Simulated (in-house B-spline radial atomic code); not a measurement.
# Bk³⁷⁺: binding energies from hole states

How tightly is each shell of Bk³⁷⁺ bound, and how much do the other electrons relax when one leaves?

The numbers are computed with in-house B-spline radial atomic code version 1 (Dirac-Hartree-Fock, average of configuration, Fermi nucleus, basis-set limit), except any that are marked as measured or tabulated.

## 1. What is computed

| Property | Result |
| --- | --- |
| element | berkelium (Z = 97) |
| charge | +37 |
| electrons | 60 |
| configuration | [Kr] 4d10 4f14 |
| Hamiltonian | Dirac-Coulomb |
| nucleus | Fermi, rms radius 5.815 fm |

The outer shells:

[Kr] 4d10 4f14
```
[Kr] core
4d [↑↓][↑↓][↑↓][↑↓][↑↓]
4f [↑↓][↑↓][↑↓][↑↓][↑↓][↑↓][↑↓]
```

The run's settings:

```ini
Z = 97
electrons = 60.0
configuration = [Kr] 4d10 4f14
hamiltonian = dirac
method = hf
spin_polarised = False
nucleus = fermi
rms_radius = 5.815319278795736
mass_number = 247
atomic_mass = 247.070305889
speed_of_light = 137.035999084
```

From the earlier run of the reference: total energy -31499.372027 hartree. Levels, eight at most:

| orbital | occupation | energy (eV) | <r> (bohr) |
| --- | --- | --- | --- |
| 3d5/2 | 6 | -5385.53 | 0.1314 |
| 4s1/2 | 2 | -2937.15 | 0.2909 |
| 4p1/2 | 2 | -2751.72 | 0.2879 |
| 4p3/2 | 4 | -2422.22 | 0.3218 |
| 4d3/2 | 4 | -2129.16 | 0.3146 |
| 4d5/2 | 6 | -2068.27 | 0.3246 |
| 4f5/2 | 6 | -1685.27 | 0.3044 |
| 4f7/2 | 8 | -1668.52 | 0.3091 |

## 2. The 3d5/2 hole

In configurations, a minus sign after the shell means j = l − 1/2 and a plus sign j = l + 1/2; the count of electrons follows.

Settings: those of step 1 with these lines changed.

```diff
@@ -1,4 +1,4 @@
 Z = 97
-electrons = 60.0
-configuration = [Kr] 4d10 4f14
+electrons = 59.0
+configuration = 1s2 2s2 2p6 3s2 3p6 3d-4 3d+5 4s2 4p6 4d10 4f14
 hamiltonian = dirac
```

Main fields of the result record, rounded:

```text
status: converged
iterations: 9
energy [hartree]: {"total": -31302.2324947, "kinetic": 39619.4554091, "nuclear": -78962.9057845, "coulomb": 8497.51693399, "exact_exchange": -456.299053362}
breit [hartree]: {"gaunt": 50.05588, "retardation": -5.195933, "frequency_dependence": -1.28899}
qed [hartree]: {"self_energy": 42.69656, "uehling": -11.59731, "wichmann_kroll": 0.6538216}
recoil [hartree]: 0.03925633
total_with_corrections [hartree]: -31226.8692098
orbitals [hartree, bohr; first row names the columns]:
  - ["name", "occ", "eps", "<r>"]
  - ["1s1/2", 2.0, -4924.2989, 0.012602]
  - ["2s1/2", 2.0, -987.79472, 0.051965]
  - ["2p1/2", 2.0, -955.49144, 0.041797]
  - ["2p3/2", 4.0, -771.21092, 0.052656]
  - ["3s1/2", 2.0, -292.53439, 0.13503]
  - ["3p1/2", 2.0, -278.05054, 0.12644]
  - ["3p3/2", 4.0, -233.89237, 0.14564]
  - ["3d3/2", 4.0, -211.74896, 0.12512]
  - ["3d5/2", 5.0, -203.05942, 0.13135]
  - ["4s1/2", 2.0, -111.09627, 0.28888]
  - ["4p1/2", 2.0, -104.32805, 0.28561]
  - ["4p3/2", 4.0, -91.960663, 0.31902]
  - ["4d3/2", 4.0, -81.291347, 0.31091]
  - ["4d5/2", 6.0, -78.942214, 0.32024]
  - ["4f5/2", 6.0, -65.017423, 0.29878]
  - ["4f7/2", 8.0, -64.294254, 0.30378]
sum_r [bohr^k]: {"-1": 814.275, "1": 12.49911, "2": 3.82603}
energy_minus_base [hartree]: 197.139532
energy_minus_base_with_corrections [hartree]: 196.854401
```

Run time: 0.61 s. Hardware: 1 thread, shared host.

energy_minus_base is the energy less that of the reference run.

## 3. The 4s hole

Settings: those of step 2 with these lines changed.

```diff
@@ -2,3 +2,3 @@
 electrons = 59.0
-configuration = 1s2 2s2 2p6 3s2 3p6 3d-4 3d+5 4s2 4p6 4d10 4f14
+configuration = 1s2 2s2 2p6 3s2 3p6 3d10 4s1 4p6 4d10 4f14
 hamiltonian = dirac
```

Result record:

```text
status: converged
iterations: 9
energy [hartree]: {"total": -31391.5997593, "kinetic": 39656.2502685, "nuclear": -79165.6491371, "coulomb": 8577.76431112, "exact_exchange": -459.965201812}
breit [hartree]: {"gaunt": 50.22795, "retardation": -5.228339, "frequency_dependence": -1.295134}
qed [hartree]: {"self_energy": 42.50723, "uehling": -11.54162, "wichmann_kroll": 0.6508711}
recoil [hartree]: 0.03884499
total_with_corrections [hartree]: -31316.2399632
orbitals [hartree, bohr; first row names the columns]:
  - ["name", "occ", "eps", "<r>"]
  - ["1s1/2", 2.0, -4921.4733, 0.012601]
  - ["2s1/2", 2.0, -984.71183, 0.051983]
  - ["2p1/2", 2.0, -952.38287, 0.041801]
  - ["2p3/2", 4.0, -768.29468, 0.052685]
  - ["3s1/2", 2.0, -290.65895, 0.13545]
  - ["3p1/2", 2.0, -276.01294, 0.1268]
  - ["3p3/2", 4.0, -232.38454, 0.14605]
  - ["3d3/2", 4.0, -209.59906, 0.12566]
  - ["3d5/2", 6.0, -201.05952, 0.13127]
  - ["4s1/2", 1.0, -110.69722, 0.28981]
  - ["4p1/2", 2.0, -103.54689, 0.28693]
  - ["4p3/2", 4.0, -91.334753, 0.3206]
  - ["4d3/2", 4.0, -80.761176, 0.31278]
  - ["4d5/2", 6.0, -78.491279, 0.32256]
  - ["4f5/2", 6.0, -64.55479, 0.30151]
  - ["4f7/2", 8.0, -63.924947, 0.30604]
sum_r [bohr^k]: {"-1": 816.3639, "1": 12.41234, "2": 3.797718}
energy_minus_base [hartree]: 107.772268
energy_minus_base_with_corrections [hartree]: 107.483647
```

It took 0.64 s on 1 thread, shared host.

Radial density 4πr²n(r) and radial functions P(r) = rR(r):

| r (bohr) | 4πr²n | 4s1/2 | 4f7/2 |
| --- | --- | --- | --- |
| 0.00107 | 33.04 | 0.3623 | 0.0000 |
| 0.00155 | 51.09 | 0.4432 | 0.0000 |
| 0.00223 | 75.08 | 0.5240 | 0.0000 |
| 0.00322 | 104.3 | 0.5918 | 0.0000 |
| 0.00464 | 133.2 | 0.6185 | 0.0000 |
| 0.00669 | 152.1 | 0.5625 | 0.0001 |
| 0.00965 | 151.8 | 0.3715 | 0.0004 |
| 0.0139 | 137.9 | 0.0118 | 0.0016 |
| 0.0201 | 138.2 | -0.4789 | 0.0060 |
| 0.0290 | 170.1 | -0.8774 | 0.0208 |
| 0.0418 | 187.4 | -0.7904 | 0.0667 |
| 0.0603 | 157.9 | 0.0567 | 0.1930 |
| 0.0869 | 165.4 | 1.1454 | 0.4827 |
| 0.125 | 176.9 | 1.0710 | 0.9958 |
| 0.181 | 119.4 | -0.7278 | 1.6226 |
| 0.261 | 126.5 | -2.1782 | 1.9158 |
| 0.376 | 82.91 | -1.6019 | 1.5139 |
| 0.543 | 14.20 | -0.4410 | 0.6947 |
| 0.783 | 0.4484 | -0.0376 | 0.1459 |
| 1.13 | 0.001424 | -0.0006 | 0.0095 |

Clear maxima of the radial density (full grid of the record): 0.0080, 0.042, 0.10, 0.26 bohr.

## 4. The 4p1/2 hole

Settings: those of step 3 with these lines changed.

```diff
@@ -2,3 +2,3 @@
 electrons = 59.0
-configuration = 1s2 2s2 2p6 3s2 3p6 3d10 4s1 4p6 4d10 4f14
+configuration = 1s2 2s2 2p6 3s2 3p6 3d10 4s2 4p-1 4p+4 4d10 4f14
 hamiltonian = dirac
```

Result record:

```text
status: converged
iterations: 9
energy [hartree]: {"total": -31398.4224664, "kinetic": 39666.2755962, "nuclear": -79180.1018118, "coulomb": 8575.7466781, "exact_exchange": -460.342928897}
breit [hartree]: {"gaunt": 50.12685, "retardation": -5.219457, "frequency_dependence": -1.2988}
qed [hartree]: {"self_energy": 42.65895, "uehling": -11.58281, "wichmann_kroll": 0.6528857}
recoil [hartree]: 0.03911685
total_with_corrections [hartree]: -31323.0457203
orbitals [hartree, bohr; first row names the columns]:
  - ["name", "occ", "eps", "<r>"]
  - ["1s1/2", 2.0, -4921.7261, 0.012601]
  - ["2s1/2", 2.0, -984.86929, 0.051975]
  - ["2p1/2", 2.0, -952.40177, 0.041805]
  - ["2p3/2", 4.0, -768.4013, 0.052682]
  - ["3s1/2", 2.0, -290.79363, 0.13532]
  - ["3p1/2", 2.0, -275.94105, 0.12692]
  - ["3p3/2", 4.0, -232.44279, 0.14604]
  - ["3d3/2", 4.0, -209.60916, 0.12564]
  - ["3d5/2", 6.0, -201.10398, 0.13126]
  - ["4s1/2", 2.0, -110.36087, 0.29003]
  - ["4p1/2", 1.0, -103.90294, 0.28668]
  - ["4p3/2", 4.0, -91.517141, 0.32034]
  - ["4d3/2", 4.0, -80.594939, 0.31299]
  - ["4d5/2", 6.0, -78.55899, 0.32242]
  - ["4f5/2", 6.0, -64.505921, 0.30151]
  - ["4f7/2", 8.0, -63.956954, 0.30597]
sum_r [bohr^k]: {"-1": 816.5139, "1": 12.41369, "2": 3.797836}
energy_minus_base [hartree]: 100.949561
energy_minus_base_with_corrections [hartree]: 100.67789
```

It took 0.61 s on 1 thread, shared host.

## 5. The 4p3/2 hole

Settings: those of step 4 with these lines changed.

```diff
@@ -2,3 +2,3 @@
 electrons = 59.0
-configuration = 1s2 2s2 2p6 3s2 3p6 3d10 4s2 4p-1 4p+4 4d10 4f14
+configuration = 1s2 2s2 2p6 3s2 3p6 3d10 4s2 4p-2 4p+3 4d10 4f14
 hamiltonian = dirac
```

Result record:

```text
status: converged
iterations: 9
energy [hartree]: {"total": -31410.4853091, "kinetic": 39714.3057619, "nuclear": -79251.3728842, "coulomb": 8587.62787885, "exact_exchange": -461.04606569}
breit [hartree]: {"gaunt": 50.24228, "retardation": -5.220783, "frequency_dependence": -1.275348}
qed [hartree]: {"self_energy": 42.66463, "uehling": -11.59285, "wichmann_kroll": 0.6535454}
recoil [hartree]: 0.03894453
total_with_corrections [hartree]: -31334.974887
orbitals [hartree, bohr; first row names the columns]:
  - ["name", "occ", "eps", "<r>"]
  - ["1s1/2", 2.0, -4921.1729, 0.012601]
  - ["2s1/2", 2.0, -984.54508, 0.051978]
  - ["2p1/2", 2.0, -952.16818, 0.041801]
  - ["2p3/2", 4.0, -768.04531, 0.052689]
  - ["3s1/2", 2.0, -290.54124, 0.13536]
  - ["3p1/2", 2.0, -275.82728, 0.1268]
  - ["3p3/2", 4.0, -232.15144, 0.14622]
  - ["3d3/2", 4.0, -209.39711, 0.12567]
  - ["3d5/2", 6.0, -200.84507, 0.13129]
  - ["4s1/2", 2.0, -110.25744, 0.29003]
  - ["4p1/2", 2.0, -103.62439, 0.28698]
  - ["4p3/2", 3.0, -91.457463, 0.32037]
  - ["4d3/2", 4.0, -80.699422, 0.31296]
  - ["4d5/2", 6.0, -78.325222, 0.3228]
  - ["4f5/2", 6.0, -64.45388, 0.30193]
  - ["4f7/2", 8.0, -63.792501, 0.30643]
sum_r [bohr^k]: {"-1": 817.2488, "1": 12.39001, "2": 3.782021}
energy_minus_base [hartree]: 88.8867179
energy_minus_base_with_corrections [hartree]: 88.7487235
```

Wall time 0.61 s (1 thread, shared host).

## 6. The 4d3/2 hole

Settings: those of step 5 with these lines changed.

```diff
@@ -2,3 +2,3 @@
 electrons = 59.0
-configuration = 1s2 2s2 2p6 3s2 3p6 3d10 4s2 4p-2 4p+3 4d10 4f14
+configuration = 1s2 2s2 2p6 3s2 3p6 3d10 4s2 4p6 4d-3 4d+6 4f14
 hamiltonian = dirac
```

Result record:

```text
status: converged
iterations: 9
energy [hartree]: {"total": -31421.269242, "kinetic": 39726.4387395, "nuclear": -79271.5334865, "coulomb": 8585.49823348, "exact_exchange": -461.672728485}
breit [hartree]: {"gaunt": 50.29393, "retardation": -5.2354, "frequency_dependence": -1.292923}
qed [hartree]: {"self_energy": 42.69254, "uehling": -11.59296, "wichmann_kroll": 0.6535759}
recoil [hartree]: 0.03901521
total_with_corrections [hartree]: -31345.7114644
orbitals [hartree, bohr; first row names the columns]:
  - ["name", "occ", "eps", "<r>"]
  - ["1s1/2", 2.0, -4921.0399, 0.012602]
  - ["2s1/2", 2.0, -984.61285, 0.051979]
  - ["2p1/2", 2.0, -952.14377, 0.041802]
  - ["2p3/2", 4.0, -768.157, 0.052687]
  - ["3s1/2", 2.0, -290.62987, 0.13534]
  - ["3p1/2", 2.0, -275.87483, 0.12679]
  - ["3p3/2", 4.0, -232.27053, 0.14607]
  - ["3d3/2", 4.0, -209.39542, 0.12581]
  - ["3d5/2", 6.0, -200.94086, 0.13127]
  - ["4s1/2", 2.0, -110.45127, 0.29003]
  - ["4p1/2", 2.0, -103.47175, 0.28697]
  - ["4p3/2", 4.0, -91.46838, 0.32045]
  - ["4d3/2", 3.0, -80.729699, 0.31276]
  - ["4d5/2", 6.0, -78.492468, 0.32262]
  - ["4f5/2", 6.0, -64.351625, 0.30176]
  - ["4f7/2", 8.0, -63.866388, 0.30634]
sum_r [bohr^k]: {"-1": 817.4566, "1": 12.39405, "2": 3.783593}
energy_minus_base [hartree]: 78.102785
energy_minus_base_with_corrections [hartree]: 78.0121462
```

Wall time 0.61 s (1 thread, shared host).

## 7. The 4d5/2 hole

Settings: those of step 6 with these lines changed.

```diff
@@ -2,3 +2,3 @@
 electrons = 59.0
-configuration = 1s2 2s2 2p6 3s2 3p6 3d10 4s2 4p6 4d-3 4d+6 4f14
+configuration = 1s2 2s2 2p6 3s2 3p6 3d10 4s2 4p6 4d-4 4d+5 4f14
 hamiltonian = dirac
```

Result record:

```text
status: converged
iterations: 9
energy [hartree]: {"total": -31423.4927773, "kinetic": 39733.2877059, "nuclear": -79283.7010685, "coulomb": 8588.75781698, "exact_exchange": -461.837231712}
breit [hartree]: {"gaunt": 50.32727, "retardation": -5.235664, "frequency_dependence": -1.291167}
qed [hartree]: {"self_energy": 42.6871, "uehling": -11.59281, "wichmann_kroll": 0.6535677}
recoil [hartree]: 0.03901312
total_with_corrections [hartree]: -31347.9054644
orbitals [hartree, bohr; first row names the columns]:
  - ["name", "occ", "eps", "<r>"]
  - ["1s1/2", 2.0, -4920.9125, 0.012602]
  - ["2s1/2", 2.0, -984.51224, 0.05198]
  - ["2p1/2", 2.0, -952.09474, 0.041806]
  - ["2p3/2", 4.0, -768.01786, 0.052687]
  - ["3s1/2", 2.0, -290.56662, 0.13534]
  - ["3p1/2", 2.0, -275.83141, 0.1268]
  - ["3p3/2", 4.0, -232.19827, 0.14606]
  - ["3d3/2", 4.0, -209.41629, 0.12566]
  - ["3d5/2", 6.0, -200.82373, 0.13143]
  - ["4s1/2", 2.0, -110.41837, 0.29007]
  - ["4p1/2", 2.0, -103.67125, 0.28701]
  - ["4p3/2", 4.0, -91.330989, 0.32057]
  - ["4d3/2", 4.0, -80.72916, 0.31295]
  - ["4d5/2", 5.0, -78.445573, 0.32259]
  - ["4f5/2", 6.0, -64.454656, 0.30193]
  - ["4f7/2", 8.0, -63.736179, 0.30641]
sum_r [bohr^k]: {"-1": 817.582, "1": 12.38737, "2": 3.77888}
energy_minus_base [hartree]: 75.8792498
energy_minus_base_with_corrections [hartree]: 75.8181462
```

Wall time 0.62 s (1 thread, shared host).

## 8. The 4f5/2 hole

Settings: those of step 7 with these lines changed.

```diff
@@ -2,3 +2,3 @@
 electrons = 59.0
-configuration = 1s2 2s2 2p6 3s2 3p6 3d10 4s2 4p6 4d-4 4d+5 4f14
+configuration = 1s2 2s2 2p6 3s2 3p6 3d10 4s2 4p6 4d10 4f-5 4f+8
 hamiltonian = dirac
```

Result record:

```text
status: converged
iterations: 9
energy [hartree]: {"total": -31437.5999113, "kinetic": 39747.5160493, "nuclear": -79309.1701376, "coulomb": 8586.69785875, "exact_exchange": -462.643681759}
breit [hartree]: {"gaunt": 50.37008, "retardation": -5.245917, "frequency_dependence": -1.292536}
qed [hartree]: {"self_energy": 42.69174, "uehling": -11.59236, "wichmann_kroll": 0.6535433}
recoil [hartree]: 0.03902538
total_with_corrections [hartree]: -31361.9763304
orbitals [hartree, bohr; first row names the columns]:
  - ["name", "occ", "eps", "<r>"]
  - ["1s1/2", 2.0, -4920.6441, 0.012602]
  - ["2s1/2", 2.0, -984.34741, 0.051986]
  - ["2p1/2", 2.0, -951.8741, 0.04181]
  - ["2p3/2", 4.0, -767.8792, 0.052697]
  - ["3s1/2", 2.0, -290.66857, 0.13537]
  - ["3p1/2", 2.0, -275.87584, 0.12682]
  - ["3p3/2", 4.0, -232.32481, 0.14611]
  - ["3d3/2", 4.0, -209.40113, 0.12566]
  - ["3d5/2", 6.0, -200.96786, 0.13133]
  - ["4s1/2", 2.0, -110.55446, 0.28996]
  - ["4p1/2", 2.0, -103.69126, 0.28692]
  - ["4p3/2", 4.0, -91.533689, 0.32033]
  - ["4d3/2", 4.0, -80.661332, 0.31291]
  - ["4d5/2", 6.0, -78.52891, 0.3225]
  - ["4f5/2", 5.0, -64.513204, 0.30157]
  - ["4f7/2", 8.0, -63.935875, 0.306]
sum_r [bohr^k]: {"-1": 817.8446, "1": 12.40061, "2": 3.787735}
energy_minus_base [hartree]: 61.7721157
energy_minus_base_with_corrections [hartree]: 61.7472801
```

It took 0.62 s on 1 thread, shared host.

## 9. The 4f7/2 hole

Settings: those of step 8 with these lines changed.

```diff
@@ -2,3 +2,3 @@
 electrons = 59.0
-configuration = 1s2 2s2 2p6 3s2 3p6 3d10 4s2 4p6 4d10 4f-5 4f+8
+configuration = 1s2 2s2 2p6 3s2 3p6 3d10 4s2 4p6 4d10 4f-6 4f+7
 hamiltonian = dirac
```

Result record:

```text
status: converged
iterations: 9
energy [hartree]: {"total": -31438.2073674, "kinetic": 39749.252218, "nuclear": -79312.9654282, "coulomb": 8588.19198949, "exact_exchange": -462.686146614}
breit [hartree]: {"gaunt": 50.38608, "retardation": -5.245901, "frequency_dependence": -1.292224}
qed [hartree]: {"self_energy": 42.68945, "uehling": -11.59231, "wichmann_kroll": 0.6535401}
recoil [hartree]: 0.03902352
total_with_corrections [hartree]: -31362.5697054
orbitals [hartree, bohr; first row names the columns]:
  - ["name", "occ", "eps", "<r>"]
  - ["1s1/2", 2.0, -4920.6039, 0.012602]
  - ["2s1/2", 2.0, -984.30518, 0.051986]
  - ["2p1/2", 2.0, -951.83375, 0.04181]
  - ["2p3/2", 4.0, -767.83534, 0.052696]
  - ["3s1/2", 2.0, -290.63345, 0.13537]
  - ["3p1/2", 2.0, -275.88852, 0.12684]
  - ["3p3/2", 4.0, -232.26019, 0.1461]
  - ["3d3/2", 4.0, -209.4595, 0.12573]
  - ["3d5/2", 6.0, -200.86504, 0.1313]
  - ["4s1/2", 2.0, -110.53993, 0.28998]
  - ["4p1/2", 2.0, -103.75747, 0.28691]
  - ["4p3/2", 4.0, -91.487331, 0.32039]
  - ["4d3/2", 4.0, -80.792405, 0.31278]
  - ["4d5/2", 6.0, -78.424839, 0.32266]
  - ["4f5/2", 6.0, -64.550941, 0.30155]
  - ["4f7/2", 7.0, -63.884733, 0.30613]
sum_r [bohr^k]: {"-1": 817.8837, "1": 12.39778, "2": 3.785931}
energy_minus_base [hartree]: 61.1646597
energy_minus_base_with_corrections [hartree]: 61.1539051
```

Run time: 0.61 s. Hardware: 1 thread, shared host.

## 10. Results

| hole | ΔSCF (eV) | with Breit, QED, recoil (eV) | −ε of the parent (eV) | −ε less ΔSCF (eV) |
| --- | --- | --- | --- | --- |
| 3d5/2 | 5364.44 | 5356.68 | 5385.53 | 21.09 |
| 4s | 2932.63 | 2924.78 | 2937.15 | 4.52 |
| 4p1/2 | 2746.98 | 2739.58 | 2751.72 | 4.74 |
| 4p3/2 | 2418.73 | 2414.98 | 2422.22 | 3.49 |
| 4d3/2 | 2125.29 | 2122.82 | 2129.16 | 3.87 |
| 4d5/2 | 2064.78 | 2063.12 | 2068.27 | 3.49 |
| 4f5/2 | 1680.90 | 1680.23 | 1685.27 | 4.37 |
| 4f7/2 | 1664.38 | 1664.08 | 1668.52 | 4.15 |

Koopmans' values overshoot, as they freeze the orbitals; relaxation lowers the cost by 21.1 eV for 3d5/2 and 4.15 eV for 4f7/2. The spin-orbit splitting of the 4f hole is 16.15 eV with those corrections. Values are for the free ion, measured from the vacuum level.
